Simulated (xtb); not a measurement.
# A workflow on doublet CH5BSSi+

Aim: a geometry optimisation (doublet CH5BSSi+, GFN2-xTB), then vibrational wavenumbers (doublet CH5BSSi+, GFN2-xTB) of CH5BSSi. 

The calculation is run with xtb 6.7.1.

4 further runs of the same task are left out: 4 set aside as unsound or not needed.

## 1. The molecule

CH5BSSi+: 9 atoms, total charge +1, spin state doublet. As SMILES of the parent species, `CB1[SiH2]S1`. Geometry: a rough force-field guess. That shape belongs to the parent species and isn't relaxed for this state. The run starts from this shape.

Bond lengths: C1–B2 1.548 Å, B2–Si3 1.986 Å, B2–S4 1.969 Å, Si3–S4 1.995 Å, C1–H5 1.073 Å, C1–H6 1.162 Å, C1–H7 1.132 Å, Si3–H8 1.411 Å, Si3–H9 1.530 Å. Some angles: C1–B2–Si3 141.3°, C1–B2–S4 143.4°, Si3–B2–S4 60.6°, B2–Si3–S4 59.3°, B2–S4–Si3 60.1°, B2–C1–H5 114.4°, B2–C1–H6 110.1°, B2–C1–H7 110.4°, B2–Si3–H8 115.9°, B2–Si3–H9 113.6°.

## 2. A geometry optimisation at GFN2-xTB (ALPB furane) (run 1)

input.inp reads:

```
$chrg 1
$spin 1
$end
```

coord reads:

```
$coord
     -0.042518837804      2.525241020337     -1.504599940427  c
     -0.544052151280     -0.255301999437     -0.743985175265  b
      0.016440617284     -2.664891780947      2.078509764476  si
      0.394385842209     -3.775105879165     -1.503655077365  s
      1.914859482083      3.052852554333     -1.502710214302  h
     -1.166527936731      3.881875405206     -0.192752064712  h
     -0.813527096651      2.914335629398     -3.461411342477  h
     -2.163169494859     -3.430986751871      3.407932093150  h
      2.571350337778     -2.335701490037      3.390168667579  h
$end
```

The run is started by

```console
$ xtb coord --input input.inp --alpb furane -o vtight --gfn 2 -P 1 > out.txt 2> xtb.err
```

The program printed:

```text
* xtb version 6.7.1
   ID    Z sym.   atoms
    1    6 c      1
    2    5 b      2
    3   14 si     3
    4   16 s      4
    5    1 h      5-9

           -------------------------------------------------
          |                Calculation Setup                |
           -------------------------------------------------

          program call               : xtb coord --input input.inp --alpb furane -o vtight --gfn 2 -P 1
          coordinate file            : coord
          omp threads                :                     1

           -------------------------------------------------
          |                 G F N 2 - x T B                 |
           -------------------------------------------------

      * Hamiltonian:
        H0-scaling (s, p, d)           1.850000    2.230000    2.230000
        zeta-weighting                 0.500000
      * Dispersion:
        s8                             2.700000
        a1                             0.520000
        a2                             5.000000
        s9                             5.000000
      * Repulsion:
        kExp                           1.500000    1.000000
        rExp                           1.000000
      * Coulomb:
        alpha                          2.000000
        third order                    shell-resolved
        anisotropic                    true
        a3                             3.000000
        a5                             4.000000
        cn-shift                       1.200000
        cn-exp                         4.000000
        max-rad                        5.000000

      * Solvation model:               ALPB
        Solvent                        furane
        Parameter file                 internal GFN2-xTB/ALPB
        Dielectric constant                2.9400E+00
        Reference state                gsolv [1 M gas/solution]
        Free energy shift                  1.9866E-03 Eh       1.2466E+00 kcal/mol
        Temperature                        2.9815E+02 K
        Density                            9.3600E-01 kg/L
        Solvent mass                       6.8070E+01 g/mol
        Interaction kernel             P16
        Born radius scaling (c1)           1.2887E+00
        Born radii integrator          GBOBC
        Born offset                        0.0000E+00 a0       0.0000E+00 AA
        H-bond correction              true
        Ion screening                  false
        Surface tension                    1.0000E-05 Eh       1.5569E+01 dyn/cm
        Grid points                               230 per atom

          ...................................................
          :                      SETUP                      :
          :.................................................:
          :  # basis functions                  33          :
          :  # atomic orbitals                  31          :
          :  # shells                           15          :
          :  # electrons                        21          :
          :  max. iterations                   250          :
          :  Hamiltonian                  GFN2-xTB          :
          :  restarted?                      false          :
          :  GBSA solvation                   true          :
          :  PC potential                    false          :
          :  electronic temp.          300.0000000     K    :
          :  accuracy                    1.0000000          :
          :  -> integral cutoff          0.2500000E+02      :
          :  -> integral neglect         0.1000000E-07      :
          :  -> SCF convergence          0.1000000E-05 Eh   :
          :  -> wf. convergence          0.1000000E-03 e    :
          :  Broyden damping             0.4000000          :
          :  net charge                          1          :
          :  unpaired electrons                  1          :
          ...................................................

 iter      E             dE          RMSdq      gap      omega  full diag
   1    -10.3233642 -0.103234E+02  0.955E+00    2.06       0.0  T
   2    -10.2146396  0.108725E+00  0.944E+00    1.25       1.0  T
   3    -10.4830569 -0.268417E+00  0.477E+00    2.13       1.0  T
[... 10 lines of this table left out ...]
  14    -10.5713119 -0.120106E-08  0.421E-04    1.75      79.3  T

   *** convergence criteria satisfied after 14 iterations ***

         #    Occupation            Energy/Eh            Energy/eV
      -------------------------------------------------------------
         1        2.0000           -0.8563764             -23.3032
       ...           ...                  ...                  ...
         5        2.0000           -0.5553893             -15.1129
         6        2.0000           -0.5491357             -14.9427
         7        2.0000           -0.5343218             -14.5396
[... 8 lines of this table left out ...]
        16                         -0.2118782              -5.7655
       ...                                ...                  ...
        31                          0.9643139              26.2403
      -------------------------------------------------------------
                  HL-Gap            0.0642029 Eh            1.7470 eV
             Fermi-level           -0.4354958 Eh          -11.8504 eV

[... 12 lines left out ...]
         :: total energy             -10.461543996183 Eh    ::
[... 38 lines left out ...]
          :   energy convergence         0.1000000E-06 Eh   :
          :   grad. convergence          0.2000000E-03 Eh/α :
[... 26 lines left out ...]
 * total energy  :   -10.4615440 Eh     change       -0.2840927E-09 Eh
[... 16 lines left out ...]
 * total energy  :   -10.4901057 Eh     change       -0.2856168E-01 Eh
[... 16 lines left out ...]
 * total energy  :   -10.5016558 Eh     change       -0.1155009E-01 Eh
[... 16 lines left out ...]
 * total energy  :   -10.5027306 Eh     change       -0.1074816E-02 Eh
[... 16 lines left out ...]
 * total energy  :   -10.5030509 Eh     change       -0.3202958E-03 Eh
[... 16 lines left out ...]
 * total energy  :   -10.5031844 Eh     change       -0.1335340E-03 Eh
[... 16 lines left out ...]
 * total energy  :   -10.5032606 Eh     change       -0.7615127E-04 Eh
[... 16 lines left out ...]
 * total energy  :   -10.5032843 Eh     change       -0.2371021E-04 Eh
[... 16 lines left out ...]
 * total energy  :   -10.5033167 Eh     change       -0.3246842E-04 Eh
[... 16 lines left out ...]
 * total energy  :   -10.5033349 Eh     change       -0.1814539E-04 Eh
[... 16 lines left out ...]
 * total energy  :   -10.5033466 Eh     change       -0.1173311E-04 Eh
[... 18 lines left out ...]
 * total energy  :   -10.5033496 Eh     change       -0.2988010E-05 Eh
[... 16 lines left out ...]
 * total energy  :   -10.5033511 Eh     change       -0.1539615E-05 Eh
[... 17 lines left out ...]
 * total energy  :   -10.5033520 Eh     change       -0.8483485E-06 Eh
[... 17 lines left out ...]
 * total energy  :   -10.5033537 Eh     change       -0.1691372E-05 Eh
[... 18 lines left out ...]
 * total energy  :   -10.5033576 Eh     change       -0.3939061E-05 Eh
[... 16 lines left out ...]
 * total energy  :   -10.5033629 Eh     change       -0.5225524E-05 Eh
[... 17 lines left out ...]
 * total energy  :   -10.5033655 Eh     change       -0.2630077E-05 Eh
[... 18 lines left out ...]
 * total energy  :   -10.5033694 Eh     change       -0.3948875E-05 Eh
[... 18 lines left out ...]
 * total energy  :   -10.5033727 Eh     change       -0.3294162E-05 Eh
[... 27 lines left out ...]
 * total energy  :   -10.5033747 Eh     change       -0.1950845E-05 Eh
[... 17 lines left out ...]
 * total energy  :   -10.5033753 Eh     change       -0.6729753E-06 Eh
[... 17 lines left out ...]
 * total energy  :   -10.5033758 Eh     change       -0.4162442E-06 Eh
[... 16 lines left out ...]
 * total energy  :   -10.5033761 Eh     change       -0.3061363E-06 Eh
[... 17 lines left out ...]
 * total energy  :   -10.5033765 Eh     change       -0.4372229E-06 Eh
[... 17 lines left out ...]
 * total energy  :   -10.5033771 Eh     change       -0.5843642E-06 Eh
[... 17 lines left out ...]
 * total energy  :   -10.5033778 Eh     change       -0.6665238E-06 Eh
[... 17 lines left out ...]
 * total energy  :   -10.5033788 Eh     change       -0.1010407E-05 Eh
[... 17 lines left out ...]
 * total energy  :   -10.5033800 Eh     change       -0.1278005E-05 Eh
[... 18 lines left out ...]
 * total energy  :   -10.5033814 Eh     change       -0.1312463E-05 Eh
[... 18 lines left out ...]
 * total energy  :   -10.5033824 Eh     change       -0.9920529E-06 Eh
[... 18 lines left out ...]
 * total energy  :   -10.5033833 Eh     change       -0.9633869E-06 Eh
[... 18 lines left out ...]
 * total energy  :   -10.5033842 Eh     change       -0.9051325E-06 Eh
[... 18 lines left out ...]
 * total energy  :   -10.5033852 Eh     change       -0.9705115E-06 Eh
[... 18 lines left out ...]
 * total energy  :   -10.5033849 Eh     change        0.3363179E-06 Eh
[... 18 lines left out ...]
 * total energy  :   -10.5033854 Eh     change       -0.5796169E-06 Eh
[... 16 lines left out ...]
 * total energy  :   -10.5033855 Eh     change       -0.3900841E-07 Eh
[... 4 lines left out ...]
   *** GEOMETRY OPTIMIZATION CONVERGED AFTER 37 ITERATIONS ***
[... 2 lines left out ...]
 total energy gain   :        -0.0418415 Eh      -26.2559 kcal/mol
[... 15 lines left out ...]
 final structure:
[... 36 lines left out ...]
          |                Final Singlepoint                |
[... 18 lines left out ...]
          :  -> SCF convergence          0.1000000E-05 Eh   :
          :  -> wf. convergence          0.1000000E-03 e    :
[... 10 lines left out ...]
   *** convergence criteria satisfied after 3 iterations ***
[... 16 lines left out ...]
 SCC (total)                   0 d,  0 h,  0 min,  0.002 sec
 SCC setup                      ...        0 min,  0.000 sec (  4.051%)
 Dispersion                     ...        0 min,  0.000 sec (  0.645%)
 classical contributions        ...        0 min,  0.000 sec (  0.214%)
 integral evaluation            ...        0 min,  0.001 sec ( 22.297%)
 iterations                     ...        0 min,  0.001 sec ( 28.813%)
 molecular gradient             ...        0 min,  0.001 sec ( 39.666%)
 printout                       ...        0 min,  0.000 sec (  3.927%)

         :::::::::::::::::::::::::::::::::::::::::::::::::::::
         ::                     SUMMARY                     ::
         :::::::::::::::::::::::::::::::::::::::::::::::::::::
         :: total energy             -10.503385473978 Eh    ::
         :: w/o Gsasa/hb/shift       -10.498600917556 Eh    ::
         :: gradient norm              0.000027376956 Eh/a0 ::
         :: HOMO-LUMO gap              2.556695286001 eV    ::
         ::.................................................::
         :: SCC energy               -10.616405141716 Eh    ::
         :: -> isotropic ES            0.129499140827 Eh    ::
         :: -> anisotropic ES         -0.007102477479 Eh    ::
         :: -> anisotropic XC          0.001942452359 Eh    ::
         :: -> dispersion             -0.004217009514 Eh    ::
         :: -> Gsolv                  -0.064930934992 Eh    ::
         ::    -> Gelec               -0.060146378570 Eh    ::
         ::    -> Gsasa               -0.006767273641 Eh    ::
         ::    -> Ghb                 -0.000003887703 Eh    ::
         ::    -> Gshift               0.001986604922 Eh    ::
         :: repulsion energy           0.113019667738 Eh    ::
         :: add. restraining           0.000000000000 Eh    ::
         :: total charge               1.000000000000 e     ::
         :::::::::::::::::::::::::::::::::::::::::::::::::::::

           -------------------------------------------------
          |                Property Printout                |
           -------------------------------------------------

    * Orbital Energies and Occupations

         #    Occupation            Energy/Eh            Energy/eV
      -------------------------------------------------------------
         1        2.0000           -0.8495301             -23.1169
         2        2.0000           -0.7671273             -20.8746
         3        2.0000           -0.6589278             -17.9303
[... 18 lines of this table left out ...]
        22                         -0.0182816              -0.4975
       ...                                ...                  ...
        31                          0.8335169              22.6811
      -------------------------------------------------------------
                  HL-Gap            0.0939568 Eh            2.5567 eV
             Fermi-level           -0.4230433 Eh          -11.5116 eV

     #   Z          covCN         q      C6AA      α(0)
     1   6          3.677    -0.205    24.805     7.135
     2   5          2.714     0.256    17.622     7.038
     3  14          3.606     0.549    96.826    18.895
[... 5 lines of this table left out ...]
     9   1          0.921     0.048     2.340     2.392

 Mol. C6AA /au·bohr⁶  :       1419.584137
 Mol. C8AA /au·bohr⁸  :      59060.887241
 Mol. α(0) /au        :         63.956702

Wiberg/Mayer (AO) data.
largest (>0.10) Wiberg bond orders for each atom

 ---------------------------------------------------------------------------
     #   Z sym  total        # sym  WBO       # sym  WBO       # sym  WBO
 ---------------------------------------------------------------------------
     1   6      3.987 --     2      1.162     6      0.927     5      0.921
                             7      0.917
     2   5      3.421 --     4      1.501     1      1.162     3      0.599
     3  14      3.161 --     8      0.861     9      0.861     4      0.803
                             2      0.599
     4  16      2.504 --     2      1.501     3      0.803
     5   1      0.985 --     1      0.921
     6   1      0.986 --     1      0.927
     7   1      0.984 --     1      0.917
     8   1      0.998 --     3      0.861
     9   1      0.997 --     3      0.861
 ---------------------------------------------------------------------------

Topologies differ in total number of bonds
Writing topology from bond orders to xtbtopo.mol

molecular dipole:
                 x           y           z       tot (Debye)
 q only:        0.113      -0.848       1.185
   full:        0.118      -0.905       1.229       3.891
molecular quadrupole (traceless):
                xx          xy          yy          xz          yz          zz
 q only:       -4.573      -0.639       2.730       0.556      -8.448       1.843
  q+dip:       -3.241      -0.669       2.408       0.406      -9.370       0.833
   full:       -4.093      -0.646       2.607       0.499      -8.851       1.487

           -------------------------------------------------
          |                Geometry Summary                 |
           -------------------------------------------------

      molecular mass/u    :       88.0117538
   center of mass at/Å    :        0.0112515      -0.8961869      -0.1147273
  moments of inertia/u·Å² :        0.8636956E+02   0.1344580E+03   0.2113043E+03
rotational constants/cm⁻¹ :        0.1951803E+00   0.1253747E+00   0.7977895E-01

 * 7 selected distances

     #   Z          #   Z                                           value/Å
     1   6          2   5                                         1.5299495
     2   5          4  16                                         1.7114604 (max)
     1   6          5   1                                         1.0914094
     1   6          6   1                                         1.0907325 (min)
     1   6          7   1                                         1.0920295
     3  14          8   1                                         1.4548234
     3  14          9   1                                         1.4547983

 * 4 distinct bonds (by element types)

   Z      Z             #   av. dist./Å        max./Å        min./Å
   1 H    6 C           3     1.0913905     1.0920295     1.0907325
   5 B    6 C           1     1.5299495     1.5299495     1.5299495
   1 H   14 Si          2     1.4548108     1.4548234     1.4547983
   5 B   16 S           1     1.7114604     1.7114604     1.7114604

optimized geometry written to: xtbopt.coord

           -------------------------------------------------
          | TOTAL ENERGY              -10.503385473978 Eh   |
          | GRADIENT NORM               0.000027376956 Eh/α |
          | HOMO-LUMO GAP               2.556695286001 eV   |
           -------------------------------------------------

------------------------------------------------------------------------
------------------------------------------------------------------------
 total:
 * wall-time:     0 d,  0 h,  0 min,  0.128 sec
 *  cpu-time:     0 d,  0 h,  0 min,  0.128 sec
 * ratio c/w:     1.000 speedup
 SCF:
 * wall-time:     0 d,  0 h,  0 min,  0.005 sec
 *  cpu-time:     0 d,  0 h,  0 min,  0.005 sec
 * ratio c/w:     1.000 speedup
 ANC optimizer:
 * wall-time:     0 d,  0 h,  0 min,  0.117 sec
 *  cpu-time:     0 d,  0 h,  0 min,  0.117 sec
 * ratio c/w:     1.000 speedup
```

Standard error:

```text
normal termination of xtb
```

Run time: 0.14 s. Hardware: 1 thread of Arm Neoverse V2, shared host.

The path in brief:

```
step  energy from the first frame kept (eV)
   0                                 0.0000
   2                                -1.0915
   4                                -1.1295
   6                                -1.1352
   8                                -1.1367
  10                                -1.1375
  12                                -1.1376
  14                                -1.1377
  16                                -1.1379
  18                                -1.1381
  20                                -1.1383
  22                                -1.1383
  24                                -1.1383
  26                                -1.1384
  28                                -1.1384
  30                                -1.1385
  32                                -1.1385
  34                                -1.1385
  36                                -1.1386
```

After the run. Bond lengths: C1–B2 1.530 Å, B2–Si3 2.048 Å, B2–S4 1.711 Å, Si3–S4 2.265 Å, C1–H5 1.091 Å, C1–H6 1.091 Å, C1–H7 1.092 Å, Si3–H8 1.455 Å, Si3–H9 1.455 Å. Some angles: C1–B2–Si3 136.8°, C1–B2–S4 149.7°, Si3–B2–S4 73.5°, B2–Si3–S4 46.4°, B2–S4–Si3 60.1°, B2–C1–H5 112.3°, B2–C1–H6 113.0°, B2–C1–H7 111.3°, B2–Si3–H8 119.0°, B2–Si3–H9 119.2°.

(Part 1 of 2 ends here.)
